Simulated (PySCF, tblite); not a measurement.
# C₆H₁₂O: deprotonation, part 3 of 3

tblite 0.8.0 and PySCF 2.14.0. Atoms count from 0. Earlier steps stand in the parts before.

### Step 20. Single point (C₆H₁₁O−, CC(C)(C)/C=C\[O-], multiplicity 1): wB97X-D3(BJ)/aug-pcseg-1

Geometry: PBE0-D3(BJ)/ma-def2-SVP.

What the job is given:

```
{"job": {"kind": "sp", "xc": "wB97X", "basis": "aug-pcseg-1", "d3": "d3bj", "grid": 2}, "charge": -1, "multiplicity": 1}
C     -1.565205    -0.682524     0.516836
C     -0.328168     0.018906    -0.047394
C     -0.271275     1.454430     0.503485
C     -0.449486     0.092815    -1.579378
C      0.919595    -0.745679     0.345754
C      2.198804    -0.361276    -0.020075
O      2.568310     0.633537    -0.710540
H     -1.639396    -1.712778     0.128194
H     -1.511703    -0.742488     1.617534
H     -2.492722    -0.145625     0.246639
H     -0.248148     1.438401     1.605877
H     -1.143686     2.055817     0.180175
H      0.652351     1.937115     0.147973
H      0.469055     0.541678    -1.988384
H     -1.322455     0.696991    -1.895677
H     -0.553974    -0.920134    -2.002473
H      0.810354    -1.650833     0.955259
H      3.001036    -1.056386     0.369302
```

Standard output:

```text
coarse grid: 14424 points
cycle   1  E = -310.3844952828  dE =  9.095e-01  |g| = 8.296e-01  |ddm| = 2.714e+01
cycle   2  E = -309.8837014329  dE =  5.008e-01  |g| = 1.671e+00  |ddm| = 5.729e+02
cycle   3  E = -310.5409757656  dE = -6.573e-01  |g| = 1.664e-01  |ddm| = 5.738e+02
cycle   4  E = -310.5480035455  dE = -7.028e-03  |g| = 9.512e-02  |ddm| = 2.121e+00
cycle   5  E = -310.5503454737  dE = -2.342e-03  |g| = 1.608e-02  |ddm| = 1.547e+00
cycle   6  E = -310.5504727441  dE = -1.273e-04  |g| = 9.658e-03  |ddm| = 7.602e-01
cycle   7  E = -310.5505099166  dE = -3.717e-05  |g| = 2.816e-03  |ddm| = 2.670e-01
cycle   8  E = -310.5505172603  dE = -7.344e-06  |g| = 7.368e-04  |ddm| = 8.417e-02
final grid: 137552 points
cycle   9  E = -310.5995700522  dE = -3.163e-05  |g| = 5.022e-03  |ddm| = 4.051e-01
cycle  10  E = -310.5995679465  dE =  2.106e-06  |g| = 6.479e-03  |ddm| = 6.618e-02
cycle  11  E = -310.5995758131  dE = -7.867e-06  |g| = 5.049e-04  |ddm| = 1.741e-02
cycle  12  E = -310.5995758831  dE = -7.002e-08  |g| = 2.631e-04  |ddm| = 6.592e-03
cycle  13  E = -310.5995759060  dE = -2.288e-08  |g| = 4.121e-05  |ddm| = 2.637e-03
cycle  14  E = -310.5995759076  dE = -1.613e-09  |g| = 2.319e-05  |ddm| = 7.772e-04
converged SCF energy = -310.5995759076
```

It took 18 s on 1 thread of Intel Xeon Gold 6455B, shared host; peak memory 1.1 GiB.

### Step 21. Single point (C₆H₁₁O−, CC(C)(C)C[C-]=O, multiplicity 1): wB97X-D3(BJ)/aug-pcseg-1

Geometry: PBE0-D3(BJ)/ma-def2-SVP.

What the job is given:

```
{"job": {"kind": "sp", "xc": "wB97X", "basis": "aug-pcseg-1", "d3": "d3bj", "grid": 2}, "charge": -1, "multiplicity": 1}
C     -1.635142    -0.560798     0.575149
C     -0.344842     0.035124     0.000960
C     -0.241776     1.498837     0.439182
C     -0.406596    -0.036920    -1.527490
C      0.868577    -0.763349     0.520290
C      2.362560    -0.389601     0.135694
O      2.478082     0.567464    -0.635141
H     -1.752075    -1.616343     0.276781
H     -1.633244    -0.524136     1.677526
H     -2.526397    -0.005489     0.218114
H     -0.206941     1.573973     1.539911
H     -1.115492     2.078982     0.086938
H      0.677845     1.944503     0.034908
H      0.512942     0.386528    -1.956219
H     -1.280082     0.520315    -1.916018
H     -0.495839    -1.083912    -1.865145
H      0.861819    -0.779750     1.628309
H      0.772697    -1.827228     0.224626
```

Standard output:

```text
coarse grid: 14424 points
cycle   1  E = -310.3532734394  dE =  7.789e-01  |g| = 7.654e-01  |ddm| = 4.060e+01
cycle   2  E = -309.3399277213  dE =  1.013e+00  |g| = 1.897e+00  |ddm| = 1.686e+03
cycle   3  E = -310.4784782187  dE = -1.139e+00  |g| = 2.469e-01  |ddm| = 1.683e+03
cycle   4  E = -310.4974931604  dE = -1.901e-02  |g| = 1.071e-01  |ddm| = 4.284e+00
cycle   5  E = -310.5006900914  dE = -3.197e-03  |g| = 1.700e-02  |ddm| = 3.127e+00
cycle   6  E = -310.5009456952  dE = -2.556e-04  |g| = 9.554e-03  |ddm| = 1.556e+00
cycle   7  E = -310.5010073927  dE = -6.170e-05  |g| = 4.602e-03  |ddm| = 6.635e-01
cycle   8  E = -310.5010318661  dE = -2.447e-05  |g| = 1.620e-03  |ddm| = 4.647e-01
cycle   9  E = -310.5010376051  dE = -5.739e-06  |g| = 6.379e-04  |ddm| = 2.431e-01
final grid: 137552 points
cycle  10  E = -310.5510350435  dE = -3.235e-05  |g| = 5.313e-03  |ddm| = 3.790e-01
cycle  11  E = -310.5510327362  dE =  2.307e-06  |g| = 6.776e-03  |ddm| = 8.083e-02
cycle  12  E = -310.5510411970  dE = -8.461e-06  |g| = 5.621e-04  |ddm| = 1.469e-02
cycle  13  E = -310.5510412788  dE = -8.179e-08  |g| = 2.557e-04  |ddm| = 1.447e-02
cycle  14  E = -310.5510413069  dE = -2.815e-08  |g| = 5.398e-05  |ddm| = 9.541e-03
cycle  15  E = -310.5510413105  dE = -3.646e-09  |g| = 2.985e-05  |ddm| = 4.587e-03
converged SCF energy = -310.5510413105
```

It took 18 s on 1 thread of Intel Xeon Gold 6455B, shared host; peak memory 1.1 GiB.

### Step 22. Deprotonation: wB97X-D3(BJ)/aug-pcseg-1

This step combines the energies above: geometries from PBE0-D3(BJ)/ma-def2-SVP, zero-point and thermal terms from GFN2-xTB.

What the job is given:

```
{"job": {"kind": "ac", "geom": {"xc": "PBE0", "basis": "ma-def2-SVP", "d3": "d3bj", "grid": 1}, "level": {"xc": "wB97X", "basis": "aug-pcseg-1", "d3": "d3bj"}}, "charge": 0, "multiplicity": 1}
C     -1.594429    -0.631558     0.559589
C     -0.338322     0.038528    -0.005626
C     -0.269343     1.483258     0.498873
C     -0.403685     0.018224    -1.535946
C      0.875616    -0.759290     0.489463
C      2.256060    -0.327301     0.088314
O      2.545803     0.611370    -0.607712
H     -1.681710    -1.675835     0.217972
H     -1.587587    -0.635674     1.661722
H     -2.499923    -0.096284     0.233050
H     -0.217162     1.516773     1.599627
H     -1.170247     2.038420     0.193026
H      0.607761     2.007435     0.095001
H      0.472828     0.508727    -1.981294
H     -1.305246     0.545040    -1.886647
H     -0.454182    -1.014954    -1.917304
H      0.885486    -0.803475     1.596432
H      0.793480    -1.820993     0.183738
H      3.066811    -0.981202     0.507443
```

Output (the driver's rows laid out field by field):

```text
deprotonation site by site, wB97X-D3(BJ)/aug-pcseg-1 // PBE0-D3(BJ)/ma-def2-SVP

row 1
  formula                 C6H11O
  charge                  -1
  multiplicity            1
  smiles                  CC(C)(C)/C=C\[O-]
  kept                    yes
  pieces                  1
  point_group             Cs
  atom                    4
  element                 C
  electronic              1558.34
  enthalpy                1526.93
  free_energy             1496.11
  share_gas               1.0

row 2
  formula                 C6H11O
  charge                  -1
  multiplicity            1
  smiles                  CC(C)(C)C[C-]=O
  kept                    yes
  pieces                  1
  point_group             C1
  atom                    5
  element                 C
  electronic              1685.76
  enthalpy                1653.08
  free_energy             1620.54
  share_gas               1.588e-22
```

It took 54 s on 1 thread of Intel Xeon Gold 6455B, shared host; peak memory 1.1 GiB.

Energy needed to remove a proton (kJ/mol, gas phase, 298 K for the thermal columns):

| site | product | electronic | enthalpy | free energy |
| --- | --- | --- | --- | --- |
| C4 | CC(C)(C)/C=C\[O-] | 1558.3 | 1526.9 | 1496.1 |
| C5 | CC(C)(C)C[C-]=O | 1685.8 | 1653.1 | 1620.5 |

### Step 23. Single point (C6H11O−, CC(C)(C)/C=C\[O-], multiplicity 1): wB97X-D3(BJ)/def2-SVP

Geometry: PBE0-D3(BJ)/ma-def2-SVP.

What the job is given:

```
{"job": {"kind": "sp", "xc": "wB97X", "basis": "def2-SVP", "d3": "d3bj", "grid": 2}, "charge": -1, "multiplicity": 1}
C     -1.565205    -0.682524     0.516836
C     -0.328168     0.018906    -0.047394
C     -0.271275     1.454430     0.503485
C     -0.449486     0.092815    -1.579378
C      0.919595    -0.745679     0.345754
C      2.198804    -0.361276    -0.020075
O      2.568310     0.633537    -0.710540
H     -1.639396    -1.712778     0.128194
H     -1.511703    -0.742488     1.617534
H     -2.492722    -0.145625     0.246639
H     -0.248148     1.438401     1.605877
H     -1.143686     2.055817     0.180175
H      0.652351     1.937115     0.147973
H      0.469055     0.541678    -1.988384
H     -1.322455     0.696991    -1.895677
H     -0.553974    -0.920134    -2.002473
H      0.810354    -1.650833     0.955259
H      3.001036    -1.056386     0.369302
```

Standard output:

```text
coarse grid: 14424 points
cycle   1  E = -310.1890374326  dE =  8.746e-01  |g| = 8.573e-01  |ddm| = 4.111e+00
cycle   2  E = -310.1027376373  dE =  8.630e-02  |g| = 1.153e+00  |ddm| = 3.269e+00
cycle   3  E = -310.3569132694  dE = -2.542e-01  |g| = 1.105e-01  |ddm| = 2.122e+00
cycle   4  E = -310.3597597064  dE = -2.846e-03  |g| = 4.953e-02  |ddm| = 1.769e-01
cycle   5  E = -310.3603986922  dE = -6.390e-04  |g| = 8.903e-03  |ddm| = 7.633e-02
cycle   6  E = -310.3604325248  dE = -3.383e-05  |g| = 4.915e-03  |ddm| = 2.251e-02
cycle   7  E = -310.3604417739  dE = -9.249e-06  |g| = 1.288e-03  |ddm| = 1.470e-02
final grid: 137552 points
cycle   8  E = -310.4074548727  dE = -2.342e-05  |g| = 5.691e-03  |ddm| = 2.456e-02
cycle   9  E = -310.4074514667  dE =  3.406e-06  |g| = 7.491e-03  |ddm| = 1.464e-02
cycle  10  E = -310.4074620549  dE = -1.059e-05  |g| = 3.935e-04  |ddm| = 8.805e-03
cycle  11  E = -310.4074621178  dE = -6.290e-08  |g| = 2.508e-04  |ddm| = 1.019e-03
cycle  12  E = -310.4074621408  dE = -2.297e-08  |g| = 4.835e-05  |ddm| = 6.911e-04
cycle  13  E = -310.4074621431  dE = -2.341e-09  |g| = 2.283e-05  |ddm| = 3.288e-04
converged SCF energy = -310.4074621431
```

Run time: 6.5 s. Hardware: 1 thread of Intel Xeon Gold 6455B, shared host; peak memory 0.9 GiB.

Energy -310.407462 Eh. This run belongs to a set with a faulty input, which the set's summary names.

### Step 24. Single point (C6H11O−, CC(C)(C)C[C-]=O, multiplicity 1): wB97X-D3(BJ)/def2-SVP

Geometry: PBE0-D3(BJ)/ma-def2-SVP.

What the job is given:

```
{"job": {"kind": "sp", "xc": "wB97X", "basis": "def2-SVP", "d3": "d3bj", "grid": 2}, "charge": -1, "multiplicity": 1}
C     -1.635142    -0.560798     0.575149
C     -0.344842     0.035124     0.000960
C     -0.241776     1.498837     0.439182
C     -0.406596    -0.036920    -1.527490
C      0.868577    -0.763349     0.520290
C      2.362560    -0.389601     0.135694
O      2.478082     0.567464    -0.635141
H     -1.752075    -1.616343     0.276781
H     -1.633244    -0.524136     1.677526
H     -2.526397    -0.005489     0.218114
H     -0.206941     1.573973     1.539911
H     -1.115492     2.078982     0.086938
H      0.677845     1.944503     0.034908
H      0.512942     0.386528    -1.956219
H     -1.280082     0.520315    -1.916018
H     -0.495839    -1.083912    -1.865145
H      0.861819    -0.779750     1.628309
H      0.772697    -1.827228     0.224626
```

Standard output:

```text
coarse grid: 14424 points
cycle   1  E = -310.1542758794  dE =  7.500e-01  |g| = 7.929e-01  |ddm| = 4.255e+00
cycle   2  E = -310.1017010900  dE =  5.257e-02  |g| = 1.032e+00  |ddm| = 3.462e+00
cycle   3  E = -310.3012725914  dE = -1.996e-01  |g| = 8.787e-02  |ddm| = 1.754e+00
cycle   4  E = -310.3032191921  dE = -1.947e-03  |g| = 3.648e-02  |ddm| = 1.654e-01
cycle   5  E = -310.3036089564  dE = -3.898e-04  |g| = 6.623e-03  |ddm| = 8.328e-02
cycle   6  E = -310.3036295153  dE = -2.056e-05  |g| = 2.662e-03  |ddm| = 2.833e-02
cycle   7  E = -310.3036329302  dE = -3.415e-06  |g| = 9.822e-04  |ddm| = 1.161e-02
final grid: 137552 points
cycle   8  E = -310.3517417808  dE = -2.335e-05  |g| = 5.512e-03  |ddm| = 2.546e-02
cycle   9  E = -310.3517391009  dE =  2.680e-06  |g| = 6.969e-03  |ddm| = 1.274e-02
cycle  10  E = -310.3517480007  dE = -8.900e-06  |g| = 3.981e-04  |ddm| = 6.880e-03
cycle  11  E = -310.3517480413  dE = -4.059e-08  |g| = 1.872e-04  |ddm| = 1.120e-03
cycle  12  E = -310.3517480531  dE = -1.179e-08  |g| = 2.790e-05  |ddm| = 6.493e-04
cycle  13  E = -310.3517480539  dE = -7.904e-10  |g| = 1.585e-05  |ddm| = 2.668e-04
converged SCF energy = -310.3517480539
```

Wall time 6.4 s (1 thread of Intel Xeon Gold 6455B, shared host); peak memory 0.9 GiB.

Energy -310.351748 Eh. This run belongs to a set with a faulty input, which the set's summary names.

### Step 25. Deprotonation: wB97X-D3(BJ)/ma-def2-TZVP

This step combines the energies above: geometries from PBE0-D3(BJ)/ma-def2-SVP, zero-point and thermal terms from GFN2-xTB.

What the job is given:

```
{"job": {"kind": "ac", "geom": {"xc": "PBE0", "basis": "ma-def2-SVP", "d3": "d3bj", "grid": 1}, "level": {"xc": "wB97X", "basis": "ma-def2-TZVP", "d3": "d3bj", "basis_products": "def2-SVP"}}, "charge": 0, "multiplicity": 1}
C     -1.594429    -0.631558     0.559589
C     -0.338322     0.038528    -0.005626
C     -0.269343     1.483258     0.498873
C     -0.403685     0.018224    -1.535946
C      0.875616    -0.759290     0.489463
C      2.256060    -0.327301     0.088314
O      2.545803     0.611370    -0.607712
H     -1.681710    -1.675835     0.217972
H     -1.587587    -0.635674     1.661722
H     -2.499923    -0.096284     0.233050
H     -0.217162     1.516773     1.599627
H     -1.170247     2.038420     0.193026
H      0.607761     2.007435     0.095001
H      0.472828     0.508727    -1.981294
H     -1.305246     0.545040    -1.886647
H     -0.454182    -1.014954    -1.917304
H      0.885486    -0.803475     1.596432
H      0.793480    -1.820993     0.183738
H      3.066811    -0.981202     0.507443
```

Output (the driver's rows laid out field by field):

```text
deprotonation site by site, wB97X-D3(BJ)/ma-def2-TZVP // PBE0-D3(BJ)/ma-def2-SVP

row 1
  formula                 C6H11O
  charge                  -1
  multiplicity            1
  smiles                  CC(C)(C)/C=C\[O-]
  kept                    yes
  pieces                  1
  point_group             Cs
  atom                    4
  element                 C
  electronic              2487.67
  enthalpy                2456.26
  free_energy             2425.45
  share_gas               1.0

row 2
  formula                 C6H11O
  charge                  -1
  multiplicity            1
  smiles                  CC(C)(C)C[C-]=O
  kept                    yes
  pieces                  1
  point_group             C1
  atom                    5
  element                 C
  electronic              2633.95
  enthalpy                2601.27
  free_energy             2568.72
  share_gas               7.947e-26
```

Wall time 37 s (1 thread of Intel Xeon Gold 6455B, shared host); peak memory 0.9 GiB.

What is wrong: the input is at fault (the products take a smaller basis than the parent), so its values are no properties of the molecule.

### Step 26. Results

The summary covers parts 1 to 3.

| quantity | value |
| --- | --- |
| strongest single infrared mode (GFN2-xTB) | 1797 cm⁻¹, 279 km/mol |
| zero-point energy (GFN2-xTB) | 104.5 kcal/mol |
| point group | Cs |
| rotational constants (main isotopes) | 4.02, 1.83, 1.76 GHz |
| ΔH of deprotonation, C4 (wB97X-D3(BJ)/ma-def2-TZVP) | 1529.2 kJ/mol |
| ΔH of deprotonation, C5 (wB97X-D3(BJ)/ma-def2-TZVP) | 1659.8 kJ/mol |
| ΔH of deprotonation, C4 (wB97X-D3(BJ)/aug-pcseg-1) | 1526.9 kJ/mol |
| ΔH of deprotonation, C5 (wB97X-D3(BJ)/aug-pcseg-1) | 1653.1 kJ/mol |
| runs | 0 failed, 1 ended on unsound input |

What this shows: All 51 modes are real, so the xTB geometry is a minimum. The strongest single mode, at 1797 cm⁻¹, moves mainly C5 and O6. GFN2-xTB is a fitted tight-binding method: band positions and strengths are rough. Its intensities can rank the bands wrongly. Relaxing lowered the energy by 0.056 eV in 3 steps; the close pair that moved most is C2–H11, from 1.087 to 1.102 Å (PBE0/ma-def2-SVP). No frequency check was run at this level, so the end point may be a saddle. At wB97X-D3(BJ)/ma-def2-TZVP the ΔH of deprotonation runs from 1529.2 kJ/mol (C4) to 1659.8 kJ/mol (C5). At wB97X-D3(BJ)/aug-pcseg-1 the ΔH of deprotonation runs from 1526.9 kJ/mol (C4) to 1653.1 kJ/mol (C5).
